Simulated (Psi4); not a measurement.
# ICl (iodine monochloride) at B3LYP/def2-TZVPD (core potential, sweep point 4)

What is the vertical singlet–triplet gap of ICl (iodine monochloride) at B3LYP/def2-TZVPD (core potential, sweep point 4)? 

The calculation is run with Psi4 1.11.

4 further runs of the same task are left out: 4 set aside as unsound or not needed.

## (1) The molecule

The species is ICl (2 atoms), meant as a singlet with charge 0. As SMILES, `ClI`. The shape is that of a GFN2-xTB optimisation.

Bond lengths: Cl1–I2 2.307 Å.

## (2) The energy at B3LYP/def2-TZVPD (core potential, sweep point 4)

input.in reads:

```
memory 1.6 GB

molecule {
  Cl     0.00000000     0.00000000     0.00000000
  I      0.00000000     0.00000000     4.35869110
  units bohr
  symmetry c1
}

set basis def2-TZVPD
set reference rks
set puream true
set scf_type pk
set dft_radial_points 50
set dft_spherical_points 194

energy_value, wavefunction = energy("b3lyp", return_wfn=True)
print_variables()
```

On the command line:

```sh
$ psi4 -i input.in -o input.out -n 1
```

input.out:

```text
[...]
    !!!  WARNING: ECP capability is in beta. Please check occupations closely.  !!!
[...]
  Running in c1 symmetry.
[...]
  Nuclear repulsion =   97.506336248512781
[...]
  Multiplicity = 1
[...]
  Nalpha       = 21
  Nbeta        = 21
[...]
    Number of basis functions: 105
[...]
   @RKS iter   1:  -757.33139410426145   -1.40170e+00   1.11964e-02 ADIIS/DIIS
[...]
   @RKS iter  10:  -758.02926971678789   -3.67857e-08   2.37351e-07 DIIS
[...]
    Orbital Energies [Eh]
    ---------------------
    Doubly Occupied:
       1A   -101.553292     2A     -9.484250     3A     -7.247166
       4A     -7.236490     5A     -7.236490     6A     -6.890504
       7A     -4.919604     8A     -4.900659     9A     -4.900659
      10A     -1.966722    11A     -1.960701    12A     -1.960701
      13A     -1.944665    14A     -1.944621    15A     -0.861274
      16A     -0.701242    17A     -0.427032    18A     -0.371698
      19A     -0.371698    20A     -0.278567    21A     -0.278567
[...]
  @RKS Final Energy:  -758.02926971678789
   => Energetics <=
    Nuclear Repulsion Energy =             97.5063362485127811
    One-Electron Energy =               -1347.3071584713757147
    Two-Electron Energy =                 532.6140643286634031
    DFT Exchange-Correlation Energy =     -40.8425118225883494
    Empirical Dispersion Energy =           0.0000000000000000
    VV10 Nonlocal Energy =                  0.0000000000000000
    Total Energy =                       -758.0292697167878941
[...]
 Multipole Moments:
 ------------------------------------------------------------------------------------
     Multipole            Electronic (a.u.)      Nuclear  (a.u.)        Total (a.u.)
 ------------------------------------------------------------------------------------
 L = 1.  Multiply by 2.5417464519 to convert [e a0] to [Debye]
 Dipole X            :         -0.0000258            0.0000000           -0.0000258
 Dipole Y            :         -0.0000103            0.0000000           -0.0000103
 Dipole Z            :         34.9884249          -34.5509367            0.4374881
 Magnitude           :                                                    0.4374881
[...]
```

Wall time 2.5 s (1 thread of AMD EPYC 9R45 (Zen 5), shared host); peak memory 0.49 GiB.

## (3) The triplet at the same level

job.in reads:

```
memory 1600 MB

molecule geom {
  0 3
  Cl     0.00000000     0.00000000     0.00000000
  I      0.00000000     0.00000000     4.35869110
  units au
  symmetry c1
}

set reference uks
set puream true
set scf_type pk
set dft_radial_points 50
set dft_spherical_points 194
set maxiter 150

e_tot, wfn = energy("b3lyp/def2-TZVPD", return_wfn=True)
```

On the command line:

```sh
$ psi4 -n 1 job.in job.out
```

job.out:

```text
[...]
    !!!  WARNING: ECP capability is in beta. Please check occupations closely.  !!!
[...]
  Running in c1 symmetry.
[...]
  Nuclear repulsion =   97.506336248512781
[...]
  Multiplicity = 3
[...]
  Nalpha       = 22
  Nbeta        = 20
[...]
    Number of basis functions: 105
[...]
   @UKS iter   1:  -757.12124971023013   -1.19155e+00   1.17365e-02 ADIIS/DIIS
[...]
   @UKS iter  11:  -757.94997150927952   -7.08716e-08   8.00778e-07 DIIS
[...]
   @S^2 Observed:                2.004463105E+00
[...]
    Orbital Energies [Eh]
    ---------------------
    Alpha Occupied:
       1A   -101.535633     2A     -9.468757     3A     -7.229561
       4A     -7.227630     5A     -7.219879     6A     -6.900174
       7A     -4.922681     8A     -4.919597     9A     -4.907750
      10A     -1.973799    11A     -1.972946    12A     -1.963314
      13A     -1.960813    14A     -1.958484    15A     -0.867527
      16A     -0.726732    17A     -0.439926    18A     -0.392805
      19A     -0.371602    20A     -0.315034    21A     -0.288049
      22A     -0.201149
    Alpha Virtual:
      23A      0.002788    24A      0.018731    25A      0.019712
[...]
  @UKS Final Energy:  -757.94997150927952
   => Energetics <=
    Nuclear Repulsion Energy =             97.5063362485127811
    One-Electron Energy =               -1347.2886283885982266
    Two-Electron Energy =                 532.6886320404943262
    DFT Exchange-Correlation Energy =     -40.8563114096883240
    Empirical Dispersion Energy =           0.0000000000000000
    VV10 Nonlocal Energy =                  0.0000000000000000
    Total Energy =                       -757.9499715092795213
[...]
 Multipole Moments:
 ------------------------------------------------------------------------------------
     Multipole            Electronic (a.u.)      Nuclear  (a.u.)        Total (a.u.)
 ------------------------------------------------------------------------------------
 L = 1.  Multiply by 2.5417464519 to convert [e a0] to [Debye]
 Dipole X            :         -0.0000303            0.0000000           -0.0000303
 Dipole Y            :          0.0000389            0.0000000            0.0000389
 Dipole Z            :         35.0138871          -34.5509367            0.4629503
 Magnitude           :                                                    0.4629503
[...]
```

Run time: 3.3 s. Hardware: 1 thread of AMD EPYC 9R45 (Zen 5), shared host; peak memory 0.49 GiB.

## (4) Results

Level: B3LYP/def2-TZVPD (core potential, sweep point 4).

```
                                        quantity          value
                           singlet: total energy  -758.02927 Eh
                          singlet: dipole moment         1.11 D
                            singlet: HOMO energy       -7.58 eV
                            singlet: LUMO energy       -3.69 eV
                          singlet: HOMO–LUMO gap        3.89 eV
                           triplet: total energy  -757.94997 Eh
                          triplet: dipole moment         1.18 D
     triplet: HOMO energy (highest over α and β)       -5.47 eV
                                   triplet: ⟨S²⟩          2.004
vertical energy of the triplet above the singlet       2.158 eV
```

In words: At this shape the triplet lies 2.16 eV (208 kJ/mol) above the singlet.
